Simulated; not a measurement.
**Ge(OH)2H2 (GeH₄O₂): geometry optimisation**

Aim: relax Ge(OH)2H2 (GeH₄O₂) at this level.

Program: an electronic-structure code. Level of theory: RKS r2SCAN-D4/def2-SVP. These are calculated values, not measurements.

### 1 The system as given

7 atoms, charge 0, spin multiplicity 1.

Atoms are counted from 1 here; the program's logs count them from 0.

Bond lengths: Ge1–O2 1.799 Å, Ge1–O4 1.798 Å, Ge1–H6 1.537 Å, Ge1–H7 1.560 Å, O2–H3 0.975 Å, O4–H5 0.975 Å. Angles: O2–Ge1–O4 111.8°, O2–Ge1–H6 105.1°, O2–Ge1–H7 109.4°, O4–Ge1–H6 104.5°, O4–Ge1–H7 109.8°, H6–Ge1–H7 116.1°, Ge1–O2–H3 111.6°, Ge1–O4–H5 111.7°.

Geometry (Å):

```mol
GeH4O2
  3D, bonds by distance, orders not assigned

  7  6  0  0  0  0  0  0  0  0999 V2000
   -0.3033    0.1882   -0.3532 Ge  0  0
   -0.6222    0.5093    1.3876 O   0  0
   -0.5874   -0.3094    1.9153 H   0  0
    1.4570    0.0645   -0.6978 O   0  0
    1.8260   -0.7839   -0.3912 H   0  0
   -0.7514    1.4635   -1.0856 H   0  0
   -1.0187   -1.1323   -0.7751 H   0  0
  1  2  8  0
  1  4  8  0
  1  6  8  0
  1  7  8  0
  2  3  8  0
  4  5  8  0
M  END
```

### 2 Relaxation

Contents of input.yaml:

```yaml
crystal:
  periodic: [false, false, false]
  atoms:
    - { symbol: Ge, position_ang: [-0.303326, 0.188242, -0.353232] }
    - { symbol: O, position_ang: [-0.622222, 0.509322, 1.387558] }
    - { symbol: H, position_ang: [-0.587393, -0.309372, 1.915298] }
    - { symbol: O, position_ang: [1.456999, 0.064548, -0.697766] }
    - { symbol: H, position_ang: [1.82605, -0.783894, -0.391167] }
    - { symbol: H, position_ang: [-0.751364, 1.463489, -1.085618] }
    - { symbol: H, position_ang: [-1.018743, -1.132346, -0.775083] }
basis:
  gaussian: { orbitals: def2-SVP }
hamiltonian:
  xc: r2scan
  dispersion: d4
output:
  forces: true
relax:
  f_tol: 0.003
  max_steps: 120
```

Command:

```sh
dft run input.yaml --threads 1 --pin off --max-ram 2560MiB --backend cpu --events-out ev --progress --plain --runs-dir out
```

What it wrote (excerpt; [...] marks lines left out):

```text
Warning: RAYON_NUM_THREADS=1 ignored (pool sized by the plan → 1); use --threads N
[...]
Functional definition: r2SCAN
[...]
869 factors; their error is unknown
[...]
mean field -60665.79906845 eV, -2229.4269950099 hartree, gradient 2.7e-5 eV, S^2 0.000000; 0 other end points of the search recorded, 0 dependent functions left out
[...]
reference -60665.79907716 eV, -2229.4269953301 hartree; 26, 26 occupied and 54, 54 virtual orbitals, 869 factors
relax step   1: F+E_penalty+E_count = -60665.82098262 eV  Δ(F+E_penalty+E_count) = +0.000e0 eV  max|allowed force component| = 4.797e-1 eV/Å  Δτ_max = 0.0000 Å  (25 SCF iters, accepted)
[...]
relax step   4: F+E_penalty+E_count = -60665.83751481 eV  Δ(F+E_penalty+E_count) = +7.803e-4 eV  max|allowed force component| = 1.922e-1 eV/Å  Δτ_max = 0.0157 Å  (25 SCF iters, rejected (line search))
[...]
relax step   7: F+E_penalty+E_count = -60665.83887885 eV  Δ(F+E_penalty+E_count) = -3.948e-6 eV  max|allowed force component| = 1.086e-3 eV/Å  Δτ_max = 0.0010 Å  (21 SCF iters, accepted)
[...]
relax step  10: F+E_penalty+E_count = -60665.83891187 eV  Δ(F+E_penalty+E_count) = -9.528e-6 eV  max|allowed force component| = 1.739e-2 eV/Å  Δτ_max = 0.0068 Å  (25 SCF iters, accepted)
[...]
relax step  11: F+E_penalty+E_count = -60665.83891855 eV  Δ(F+E_penalty+E_count) = -6.681e-6 eV  max|allowed force component| = 1.253e-2 eV/Å  Δτ_max = 0.0028 Å  (22 SCF iters, accepted)
[...]
relax step  12: F+E_penalty+E_count = -60665.83892260 eV  Δ(F+E_penalty+E_count) = -4.049e-6 eV  max|allowed force component| = 2.072e-4 eV/Å  Δτ_max = 0.0008 Å  (19 SCF iters, accepted)
869 factors; their error is unknown
mean field -60665.81696088 eV, -2229.4276525445 hartree, gradient 8.6e-5 eV, S^2 0.000000; 1 other end points of the search recorded, 0 dependent functions left out
[...]
reference -60665.81696958 eV, -2229.4276528644 hartree; 26, 26 occupied and 54, 54 virtual orbitals, 869 factors
Total energy: -60665.83893131 eV, -2229.4284599430 hartree
Atom 0 at    -0.304885     0.189279    -0.352304 Å, force     0.000114    -0.000024     0.000207 eV/Å
Atom 1 at    -0.635738     0.499064     1.368390 Å, force    -0.000022    -0.000103     0.000039 eV/Å
Atom 2 at    -0.565012    -0.292624     1.916734 Å, force     0.000008     0.000195     0.000003 eV/Å
Atom 3 at     1.441693     0.062502    -0.667708 Å, force     0.000054     0.000017     0.000057 eV/Å
Atom 4 at     1.813327    -0.789947    -0.407561 Å, force    -0.000006    -0.000036    -0.000086 eV/Å
Atom 5 at    -0.748680     1.451749    -1.076609 Å, force    -0.000069     0.000132    -0.000051 eV/Å
Atom 6 at    -1.000703    -1.120033    -0.780952 Å, force    -0.000079    -0.000181    -0.000169 eV/Å
Dipole moment:    -0.052024    -0.551402     0.066712 e Å
```

Wall time 44 s (1 thread of Arm Neoverse V1, shared host); peak memory 0.16 GiB.

Along the way:

```csv
step,energy from step 1 (eV),largest force component (eV/Å)
1,0.0000,0.4797
2,-0.0150,0.1757
3,-0.0173,0.0592
4,-0.0165,0.1922
5,-0.0179,0.0093
6,-0.0179,0.0041
7,-0.0179,0.0011
8,-0.0179,0.0101
9,-0.0179,0.0135
10,-0.0179,0.0174
11,-0.0179,0.0125
12,-0.0179,0.0002
```

Close pairs (by a distance rule), those that changed most:

```csv
bond,before (Å),after (Å),change (Å)
Ge1–O2,1.799,1.779,-0.019
Ge1–O4,1.798,1.779,-0.019
Ge1–H7,1.560,1.543,-0.017
Ge1–H6,1.537,1.522,-0.016
O4–H5,0.975,0.966,-0.009
O2–H3,0.975,0.966,-0.009
```

### 3 Outcome

```
             quantity      value
        energy gained  0.0179 eV
root mean square move    0.023 Å
        dipole moment     2.68 D
```

Bond lengths: Ge1–O2 1.779 Å, Ge1–O4 1.779 Å, Ge1–H6 1.522 Å, Ge1–H7 1.543 Å, O2–H3 0.966 Å, O4–H5 0.966 Å. Angles: O2–Ge1–O4 111.5°, O2–Ge1–H6 105.2°, O2–Ge1–H7 109.4°, O4–Ge1–H6 105.1°, O4–Ge1–H7 109.4°, H6–Ge1–H7 116.1°, Ge1–O2–H3 113.1°, Ge1–O4–H5 113.1°. No frequencies were computed here.
